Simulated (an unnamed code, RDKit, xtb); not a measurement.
**C2H8O2SSi: ranking a sample of isomers**

A sample of isomers of C2H8O2SSi is drawn. Aim: find which of them has the lowest free energy at 298.15 K, then its properties. The sample is small against all isomers, and the most stable one of this formula need not be in it.

The funnel: GFN2-xTB relaxations, single points with a density functional, relaxations at B3LYP-D3(BJ)/def2-SVP, harmonic vibrations (at GFN2-xTB), and a last energy at a higher level. All values are calculated.

### 1 Possible bonding patterns

Isomers were taken from a list of plausible structures; this is a sample, not all of them. That gives 5 candidates.

| label | SMILES | spin |
| --- | --- | --- |
| c002 | O[SiH2]OCCS | singlet |
| c041 | O[SiH](O)CCS | singlet |
| c102 | CO[Si@H](O)SC | singlet |
| c396 | CSC[SiH](O)O | singlet |
| c945 | C[S@](=O)CO[SiH3] | singlet |

Candidates are built by distance geometry, with a force field where one applies, in up to four conformers (letters a to d).

### 2 Search with GFN2-xTB

All 20 starts are relaxed the same way. One of them, c945c (taken from a list of plausible isomers, embedded by distance geometry and MMFF94), in full:

File start.xyz:

```xyz
14
c945c
C     -1.130937    -1.114468    -0.607073
C      1.543810    -1.893648    -0.778389
O      0.416960    -1.180733     1.625084
O      1.681532    -0.528714    -1.152175
S      0.144611    -2.058918     0.371813
Si     3.092817    -0.184936    -2.010770
H     -1.197792    -1.573803    -1.586759
H     -2.038351    -1.116003    -0.085770
H     -0.777722    -0.108107    -0.754505
H      1.254780    -2.469887    -1.642519
H      2.356318    -2.316518    -0.255516
H      3.180744    -0.968227    -3.221527
H      3.173233     1.273973    -2.348208
H      4.254528    -0.528284    -1.102553
```

On the command line:

```
$ xtb start.xyz --gfn 2 --opt
```

Log, cut to the lines that bear on the results:

```text
* xtb version 6.7.1
[...]
          :  # basis functions                  44          :
[...]
          :  # electrons                        38          :
[...]
          :  Hamiltonian                  GFN2-xTB          :
[...]
          :  net charge                          0          :
          :  unpaired electrons                  0          :
[...]
   *** convergence criteria satisfied after 12 iterations ***
[...]
   *** GEOMETRY OPTIMIZATION CONVERGED AFTER 73 ITERATIONS ***
[...]
   *** convergence criteria satisfied after 3 iterations ***
[...]
         ::                     SUMMARY                     ::
         :::::::::::::::::::::::::::::::::::::::::::::::::::::
         :: total energy             -21.500029606856 Eh    ::
         :: gradient norm              0.000357739066 Eh/a0 ::
         :: HOMO-LUMO gap              4.589708304501 eV    ::
         ::.................................................::
         :: SCC energy               -21.664973611216 Eh    ::
         :: -> isotropic ES            0.067100490948 Eh    ::
         :: -> anisotropic ES          0.004558102466 Eh    ::
         :: -> anisotropic XC         -0.000460441963 Eh    ::
         :: -> dispersion             -0.011175775483 Eh    ::
         :: repulsion energy           0.164944004360 Eh    ::
         :: add. restraining           0.000000000000 Eh    ::
         :: total charge               0.000000000000 e     ::
         :::::::::::::::::::::::::::::::::::::::::::::::::::::
[...]
        19        2.0000           -0.3848256             -10.4716 (HOMO)
        20                         -0.2161569              -5.8819 (LUMO)
[...]
     #   Z          covCN         q      C6AA      α(0)
     1   6          3.743    -0.134    23.145     6.863
     2   6          3.725     0.078    19.372     6.285
     3   8          0.902    -0.465    22.999     6.431
     4   8          1.636    -0.376    20.391     6.095
     5  16          2.822     0.374   126.727    18.947
     6  14          3.650     0.520    97.039    18.887
     7   1          0.925     0.058     2.227     2.334
     8   1          0.925     0.074     2.039     2.233
     9   1          0.925     0.078     2.004     2.214
    10   1          0.924     0.040     2.452     2.449
    11   1          0.924     0.035     2.519     2.482
    12   1          0.921    -0.080     4.916     3.467
    13   1          0.918    -0.117     6.204     3.896
    14   1          0.919    -0.085     5.077     3.524
[...]
     #   Z sym  total        # sym  WBO       # sym  WBO       # sym  WBO
 ---------------------------------------------------------------------------
     1   6      3.985 --     7      0.983     8      0.978     9      0.978
                             5      0.960
     2   6      3.960 --     4      1.079    10      0.965    11      0.963
                             5      0.878
     3   8      2.048 --     5      1.754     6      0.134
     4   8      2.247 --     2      1.079     6      0.999
     5  16      3.701 --     3      1.754     1      0.960     2      0.878
     6  14      3.832 --     4      0.999    12      0.895    14      0.891
                            13      0.886     3      0.134
     7   1      0.997 --     1      0.983
     8   1      0.994 --     1      0.978
     9   1      0.994 --     1      0.978
    10   1      0.998 --     2      0.965
[...]
molecular dipole:
                 x           y           z       tot (Debye)
 q only:       -1.022      -0.623      -0.099
   full:       -1.237      -0.801      -0.278       3.812
molecular quadrupole (traceless):
[...]
          | TOTAL ENERGY              -21.500029606856 Eh   |
          | GRADIENT NORM               0.000357739066 Eh/α |
          | HOMO-LUMO GAP               4.589708304501 eV   |
           -------------------------------------------------
[...]
```

### 3 Distinct minima at GFN2-xTB

20 of the 20 relaxations converged; 1 ended on a minimum already found. 19 distinct structures remain:

```
label  start       SMILES after     spin  energy (kcal/mol)
c102a  drawn      CO[Si@H](O)SC  singlet                0.0
c102c  drawn      CO[Si@H](O)SC  singlet                1.1
c102b  drawn      CO[Si@H](O)SC  singlet                1.4
c102d  drawn      CO[Si@H](O)SC  singlet                1.4
c002a  drawn        O[SiH2]OCCS  singlet                8.8
c002b  drawn        O[SiH2]OCCS  singlet               10.2
c002c  drawn        O[SiH2]OCCS  singlet               10.3
c002d  drawn        O[SiH2]OCCS  singlet               10.8
c041b  drawn       O[SiH](O)CCS  singlet               12.1
c041a  drawn       O[SiH](O)CCS  singlet               13.6
c041d  drawn       O[SiH](O)CCS  singlet               13.9
c041c  drawn       O[SiH](O)CCS  singlet               15.9
c396c  drawn       CSC[SiH](O)O  singlet               16.8
c396a  drawn       CSC[SiH](O)O  singlet               17.1
c396b  drawn       CSC[SiH](O)O  singlet               17.2
c396d  drawn       CSC[SiH](O)O  singlet               17.2
c945c  drawn  C[S@](=O)CO[SiH3]  singlet               50.9
c945d  drawn  C[S@](=O)CO[SiH3]  singlet               53.7
c945a  drawn  C[S@](=O)CO[SiH3]  singlet               55.5
```

### 4 Single points on the low minima

A choice of the minima (the low ones first, few conformers of a pattern, up to a cap) and the lowest that fell apart get a single point at r2SCAN-D4/def2-SVP on the tight-binding geometry, and one at HF/STO-3G for comparison. The lowest singlets are also tried as triplets at the same geometry (label ending in t). Within 30 kcal/mol but not screened, among others: c102b, c102d, c002c, c002d, c041d, c041c, c396b, c396d. The first, c102a:

File input.yaml:

```yaml
basis:
  gaussian:
    orbitals: def2-SVP
crystal:
  periodic: [false, false, false]
  atoms:
    - {symbol: C, position_ang: [-1.792418, 0.504278, -0.257624]}
    - {symbol: C, position_ang: [1.686233, -1.035820, 2.230632]}
    - {symbol: O, position_ang: [-0.529846, 0.097355, 0.189910]}
    - {symbol: O, position_ang: [1.092548, 1.234685, -1.567380]}
    - {symbol: S, position_ang: [2.367198, -0.538707, 0.619875]}
    - {symbol: Si, position_ang: [0.879214, 0.853728, -0.005508]}
    - {symbol: H, position_ang: [-2.164332, 1.324861, 0.359101]}
    - {symbol: H, position_ang: [-2.465061, -0.349355, -0.174446]}
    - {symbol: H, position_ang: [-1.743414, 0.836166, -1.294851]}
    - {symbol: H, position_ang: [0.953210, 2.064129, 0.805573]}
    - {symbol: H, position_ang: [1.966114, 1.337376, -1.933740]}
    - {symbol: H, position_ang: [1.695206, -0.184727, 2.903424]}
    - {symbol: H, position_ang: [2.325256, -1.822648, 2.616421]}
    - {symbol: H, position_ang: [0.675772, -1.402348, 2.090450]}
total_charge: 0
hamiltonian:
  xc: {name: r2SCAN}
  dispersion: d4
scf:
  lower_state_search: off
```

On the command line:

```
$ dft run input.yaml --threads 4 --pin off --max-ram 7830MiB --events-out events.jsonl --progress --plain --runs-dir runs
```

Log, cut to the lines that bear on the results:

```text
Warning: RAYON_NUM_THREADS=4 ignored (pool sized by the plan → 4); use --threads N
Functional definition: r2SCAN
  name "r2SCAN"
[...]
1467 factors; their error is unknown
[...]
mean field -24998.64773900 eV, -918.6833597163 hartree, gradient 4.1e-6 eV, S^2 0.000000; 0 other end points of the search recorded, 0 dependent functions left out
reference -24998.64775020 eV, -918.6833601279 hartree; 33, 33 occupied and 99, 99 virtual orbitals, 1467 factors
Total energy: -24998.73356022 eV, -918.6865135879 hartree
Checks for a lower state left out: stability, starts, cluster_reference, orbital_swaps, neighbouring_geometries, increment
```

Wall time 1.8 s (4 threads of Arm Neoverse V1, shared host); peak memory 0.17 GiB.

Relative energies in kcal/mol, each column from its lowest structure that stays in one piece:

| label | SMILES | spin | GFN2-xTB | HF/STO-3G | r2SCAN-D4/def2-SVP |
| --- | --- | --- | --- | --- | --- |
| c102c | CO[Si@H](O)SC | singlet | 1.1 | 0.1 | 0.0 |
| c041b | O[SiH](O)CCS | singlet | 12.1 | 10.6 | 1.7 |
| c102a | CO[Si@H](O)SC | singlet | 0.0 | 0.0 | 2.1 |
| c041a | O[SiH](O)CCS | singlet | 13.6 | 12.3 | 5.3 |
| c396c | CSC[SiH](O)O | singlet | 16.8 | 9.1 | 6.1 |
| c396a | CSC[SiH](O)O | singlet | 17.1 | 7.4 | 6.6 |
| c002b | O[SiH2]OCCS | singlet | 10.2 | 19.6 | 20.6 |
| c002a | O[SiH2]OCCS | singlet | 8.8 | 19.2 | 22.1 |
| c102ct | CO[Si@H](O)SC | triplet | – | – | 128.0 |
| c041bt | O[SiH](O)CCS | triplet | – | – | 128.4 |

Measured from c102c, GFN2-xTB misplaces c002a by 14 kcal/mol against r2SCAN-D4/def2-SVP, so minima dropped on its energies alone could hide the lowest isomer.

### 5 Third filter: density-functional geometries

3 candidates are relaxed at B3LYP-D3(BJ)/def2-SVP (chosen among the lowest in one piece, one conformer a pattern). The first, c102c:

File input.yaml:

```yaml
basis:
  gaussian:
    orbitals: def2-SVP
crystal:
  periodic: [false, false, false]
  atoms:
    - symbol: C
      position_ang: [-0.192376, -1.886706, 0.377662]
    - symbol: C
      position_ang: [1.002100, 1.972084, 1.392971]
    - symbol: O
      position_ang: [0.355393, -0.847089, -0.388399]
    - symbol: O
      position_ang: [2.933971, -1.474890, -0.621226]
    - symbol: S
      position_ang: [2.404937, 0.816291, 1.317648]
    - symbol: Si
      position_ang: [1.859557, -0.275754, -0.455410]
    - symbol: H
      position_ang: [0.281252, -2.835117, 0.119689]
    - symbol: H
      position_ang: [-1.258085, -1.936092, 0.151490]
    - symbol: H
      position_ang: [-0.053958, -1.700944, 1.445595]
    - symbol: H
      position_ang: [1.744254, 0.611094, -1.592757]
    - symbol: H
      position_ang: [3.859483, -1.344137, -0.434304]
    - symbol: H
      position_ang: [0.070166, 1.416145, 1.378964]
    - symbol: H
      position_ang: [1.049001, 2.649346, 0.546293]
    - symbol: H
      position_ang: [1.095087, 2.526823, 2.320740]
hamiltonian:
  xc: {name: B3LYP}
  dispersion: d3bj
scf:
  lower_state_search: "off"
relax:
  f_tol: 0.006
```

On the command line:

```
$ dft run input.yaml --threads 4 --pin off --max-ram 7830MiB --events-out events.jsonl --progress --plain --runs-dir runs
```

Log, cut to the lines that bear on the results:

```text
Warning: RAYON_NUM_THREADS=4 ignored (pool sized by the plan → 4); use --threads N
[...]
Functional definition: B3LYP
  name "B3LYP"
[...]
1390 factors; integrals over basis functions are off by at most 3.6e-4 eV
[...]
mean field -25004.52269295 eV, -918.8992602915 hartree, gradient 4.5e-6 eV, S^2 0.000000; 0 other end points of the search recorded, 0 dependent functions left out
[...]
reference -25004.52296529 eV, -918.8992703000 hartree; 33, 33 occupied and 99, 99 virtual orbitals, 1390 factors
relax step   1: F+E_penalty+E_count = -25005.11776035 eV  Δ(F+E_penalty+E_count) = +0.000e0 eV  max|allowed force component| = 1.276e0 eV/Å  Δτ_max = 0.0000 Å  (15 SCF iters, accepted)
[...]
relax step   4: F+E_penalty+E_count = -25005.24984186 eV  Δ(F+E_penalty+E_count) = -7.667e-3 eV  max|allowed force component| = 2.036e-1 eV/Å  Δτ_max = 0.0707 Å  (19 SCF iters, accepted)
[...]
Atom 5 at     1.772403    -0.273295    -0.435987 Å, force    -0.000908    -0.000020     0.002293 eV/Å
Atom 6 at     0.329612    -2.948116     0.150204 Å, force    -0.000627     0.000493     0.000049 eV/Å
Atom 7 at    -1.255849    -2.119784     0.223884 Å, force     0.000568     0.000598     0.000236 eV/Å
Atom 8 at     0.015400    -1.731508     1.425737 Å, force    -0.000012     0.000155    -0.000644 eV/Å
Atom 9 at     1.744960     0.776047    -1.481389 Å, force     0.000481    -0.000819    -0.000463 eV/Å
Atom 10 at     3.824916    -1.254837    -0.466011 Å, force     0.001885    -0.000299     0.000087 eV/Å
Atom 11 at     0.006764     1.710392     1.252540 Å, force     0.000921    -0.000289     0.000110 eV/Å
Atom 12 at     1.322903     2.704171     0.538086 Å, force     0.000058    -0.000950     0.000762 eV/Å
Atom 13 at     1.141362     2.598110     2.314603 Å, force    -0.000138    -0.000718    -0.000255 eV/Å
Dipole moment:     0.046656     0.147637     0.140724 e Å
Checks for a lower state left out: stability, starts, cluster_reference, orbital_swaps, neighbouring_geometries, increment
```

It took 24 s on 4 threads of Arm Neoverse V1, shared host; peak memory 0.29 GiB.

Energy change by step (eV): 0.0000, -0.0980, -0.1244, -0.1321, -0.1444, -0.1481, -0.1491, -0.1495, -0.1497, -0.1498, -0.1498, -0.1498.

After the run. Bond lengths: C1–O3 1.414 Å, C2–S5 1.841 Å, O3–Si6 1.650 Å, O4–Si6 1.660 Å, S5–Si6 2.150 Å, C1–H7 1.104 Å, C1–H8 1.101 Å, C1–H9 1.105 Å, Si6–H10 1.481 Å, O4–H11 0.964 Å, C2–H12 1.099 Å, C2–H13 1.099 Å, C2–H14 1.098 Å. Some angles: C1–O3–Si6 124.6°, C2–S5–Si6 98.3°, O3–Si6–O4 108.3°, O3–Si6–S5 112.4°, O4–Si6–S5 107.0°, O3–C1–H7 111.2°, O3–C1–H8 108.5°, O3–C1–H9 111.4°, S5–C2–H12 110.9°, S5–C2–H13 111.1°.

### 6 The relaxed candidates

| label | spin | r2SCAN-D4/def2-SVP (kcal/mol) | B3LYP-D3(BJ)/def2-SVP, relaxed (kcal/mol) | time |
| --- | --- | --- | --- | --- |
| c102c | singlet | 0.0 | 0.0 | 24 s |
| c041b | singlet | 1.7 | 2.4 | 38 s |
| c396c | singlet | 6.1 | 4.9 | 50 s |

c102c: Bond lengths: C1–O3 1.414 Å, C2–S5 1.841 Å, O3–Si6 1.650 Å, O4–Si6 1.660 Å, S5–Si6 2.150 Å, C1–H7 1.104 Å, C1–H8 1.101 Å, C1–H9 1.105 Å, Si6–H10 1.481 Å, O4–H11 0.964 Å, C2–H12 1.099 Å, C2–H13 1.099 Å, C2–H14 1.098 Å. Some angles: C1–O3–Si6 124.6°, C2–S5–Si6 98.3°, O3–Si6–O4 108.3°, O3–Si6–S5 112.4°, O4–Si6–S5 107.0°, O3–C1–H7 111.2°, O3–C1–H8 108.5°, O3–C1–H9 111.4°, S5–C2–H12 110.9°, S5–C2–H13 111.1°.

c041b: Bond lengths: C1–C2 1.529 Å, C2–S5 1.847 Å, C1–Si6 1.882 Å, O3–Si6 1.661 Å, O4–Si6 1.662 Å, O3–H7 0.964 Å, Si6–H8 1.495 Å, O4–H9 0.972 Å, C1–H10 1.104 Å, C1–H11 1.106 Å, C2–H12 1.100 Å, C2–H13 1.102 Å, S5–H14 1.354 Å. Some angles: C1–C2–S5 114.9°, C2–C1–Si6 115.2°, C1–Si6–O3 106.0°, C1–Si6–O4 112.3°, O3–Si6–O4 108.7°, C1–C2–H12 112.1°, C1–C2–H13 111.2°, S5–C2–H12 107.7°, S5–C2–H13 103.5°, C2–C1–H10 110.4°.

c396c: Bond lengths: C1–S5 1.823 Å, C2–S5 1.840 Å, C2–Si6 1.891 Å, O3–Si6 1.665 Å, O4–Si6 1.667 Å, C1–H7 1.099 Å, C1–H8 1.099 Å, C1–H9 1.101 Å, C2–H10 1.101 Å, C2–H11 1.102 Å, Si6–H12 1.486 Å, O3–H13 0.972 Å, O4–H14 0.965 Å. Some angles: C1–S5–C2 99.4°, S5–C2–Si6 112.0°, C2–Si6–O3 109.7°, C2–Si6–O4 104.1°, O3–Si6–O4 112.7°, S5–C1–H7 110.9°, S5–C1–H8 107.0°, S5–C1–H9 110.8°, S5–C2–H10 106.1°, S5–C2–H11 109.1°.

### 7 Vibrations and thermal terms

The lowest few in one piece go on as finalists. In this search the thermal terms come from GFN2-xTB at its own nearest minimum. The first, c102c:

File start.xyz:

```xyz
14
c102c
C     -0.172417    -1.989735     0.367990
C      1.046924     2.043067     1.371946
O      0.277160    -0.968074    -0.500215
O      2.908177    -1.458138    -0.685367
S      2.188466     0.602752     1.482936
Si     1.772403    -0.273295    -0.435987
H      0.329612    -2.948116     0.150204
H     -1.255849    -2.119784     0.223884
H      0.015400    -1.731508     1.425737
H      1.744960     0.776047    -1.481389
H      3.824916    -1.254837    -0.466011
H      0.006764     1.710392     1.252540
H      1.322903     2.704171     0.538086
H      1.141362     2.598110     2.314603
```

On the command line:

```
$ xtb start.xyz --gfn 2 --ohess tight
```

Log, cut to the lines that bear on the results:

```text
* xtb version 6.7.1
[...]
          :  # basis functions                  44          :
[...]
          :  # electrons                        38          :
[...]
          :  Hamiltonian                  GFN2-xTB          :
[...]
          :  net charge                          0          :
          :  unpaired electrons                  0          :
[...]
   *** convergence criteria satisfied after 13 iterations ***
[...]
   *** GEOMETRY OPTIMIZATION CONVERGED AFTER 20 ITERATIONS ***
[...]
   *** convergence criteria satisfied after 3 iterations ***
[...]
         ::                     SUMMARY                     ::
         :::::::::::::::::::::::::::::::::::::::::::::::::::::
         :: total energy             -21.579403663717 Eh    ::
         :: gradient norm              0.000243405424 Eh/a0 ::
         :: HOMO-LUMO gap              4.581155611137 eV    ::
         ::.................................................::
         :: SCC energy               -21.762809241912 Eh    ::
         :: -> isotropic ES            0.063939926900 Eh    ::
         :: -> anisotropic ES          0.000098665629 Eh    ::
         :: -> anisotropic XC          0.005565307816 Eh    ::
         :: -> dispersion             -0.009524355752 Eh    ::
         :: repulsion energy           0.183405578195 Eh    ::
         :: add. restraining           0.000000000000 Eh    ::
         :: total charge              -0.000000000000 e     ::
         :::::::::::::::::::::::::::::::::::::::::::::::::::::
[...]
        19        2.0000           -0.3591845              -9.7739 (HOMO)
        20                         -0.1908302              -5.1928 (LUMO)
[...]
molecular dipole:
                 x           y           z       tot (Debye)
 q only:       -0.054      -0.190      -0.196
   full:       -0.340      -0.186      -0.213       1.124
molecular quadrupole (traceless):
[...]
          | TOTAL ENERGY              -21.579403663717 Eh   |
          | TOTAL ENTHALPY            -21.466211850094 Eh   |
          | TOTAL FREE ENERGY         -21.513000980188 Eh   |
          | GRADIENT NORM               0.000243365248 Eh/α |
[...]
```

### 8 Zero-point energy and free-energy terms

As xtb prints them, at 298.15 K, with its own treatment of low modes:

```csv
label,SMILES,spin,lowest mode (cm⁻¹),zero-point (kcal/mol),G − E (kcal/mol)
c102c,CO[Si@H](O)SC,singlet,43,64.1,41.7
c041b,O[SiH](O)CCS,singlet,45,62.6,41.4
c396c,CSC[SiH](O)O,singlet,20,63.2,41.3
```

### 9 Last filter: a higher level

Each finalist gets a single point at CCSD(T)/def2-SVP + MP2/def2-TZVPP - MP2/def2-SVP.

c102c, CCSD(T)/def2-SVP:

File input.yaml:

```yaml
crystal:
  periodic: [false, false, false]
  atoms:
    - symbol: C
      position_ang: [-0.172417, -1.989735, 0.367990]
    - symbol: C
      position_ang: [1.046924, 2.043067, 1.371946]
    - symbol: O
      position_ang: [0.277160, -0.968074, -0.500215]
    - symbol: O
      position_ang: [2.908177, -1.458138, -0.685367]
    - symbol: S
      position_ang: [2.188466, 0.602752, 1.482936]
    - symbol: Si
      position_ang: [1.772403, -0.273295, -0.435987]
    - symbol: H
      position_ang: [0.329612, -2.948116, 0.150204]
    - symbol: H
      position_ang: [-1.255849, -2.119784, 0.223884]
    - symbol: H
      position_ang: [0.015400, -1.731508, 1.425737]
    - symbol: H
      position_ang: [1.744960, 0.776047, -1.481389]
    - symbol: H
      position_ang: [3.824916, -1.254837, -0.466011]
    - symbol: H
      position_ang: [0.006764, 1.710392, 1.252540]
    - symbol: H
      position_ang: [1.322903, 2.704171, 0.538086]
    - symbol: H
      position_ang: [1.141362, 2.598110, 2.314603]
basis:
  gaussian: {orbitals: def2-SVP}
correlation: {method: ccsd_t, frozen_orbitals: {O: 1, H: 0, Si: 5, S: 5, C: 1}}
```

On the command line:

```
$ dft run input.yaml --threads 4 --pin off --max-ram 7830MiB --events-out events.jsonl --progress --plain --runs-dir runs
```

Log, cut to the lines that bear on the results:

```text
Warning: RAYON_NUM_THREADS=4 ignored (pool sized by the plan → 4); use --threads N
Functional definition: HF
  name "HF"
[...]
1290 factors; integrals over basis functions are off by at most 1.6e-3 eV
[...]
mean field -24933.69514396 eV, -916.2963958748 hartree, gradient 2.9e-6 eV, S^2 0.000000; 0 other end points of the search recorded, 0 dependent functions left out
14 core orbitals not correlated: weight in the atoms' cores, before any rotation towards them, 1.000 or more for the frozen orbitals, at most 0.000 for the correlated occupied ones
reference -24933.69514396 eV, -916.2963958748 hartree; 19, 19 occupied and 99, 99 virtual orbitals, 1290 factors
second order -23.99963757 eV of doubles, -0.00000000 eV of singles
cycle   1  -24.93454053 eV  change   -9.3e-1 eV  update   1.1e-1
[...]
cycle   9  -25.69593785 eV  change   -3.5e-6 eV  update   1.9e-5
perturbative correction -0.66797147 eV, -0.0245474989 hartree
Total energy: -24960.05905328 eV, -917.2652516724 hartree
```

Wall time 17 s (4 threads of Arm Neoverse V1, shared host); peak memory 0.88 GiB.

(Continued in part 2 of 2.)
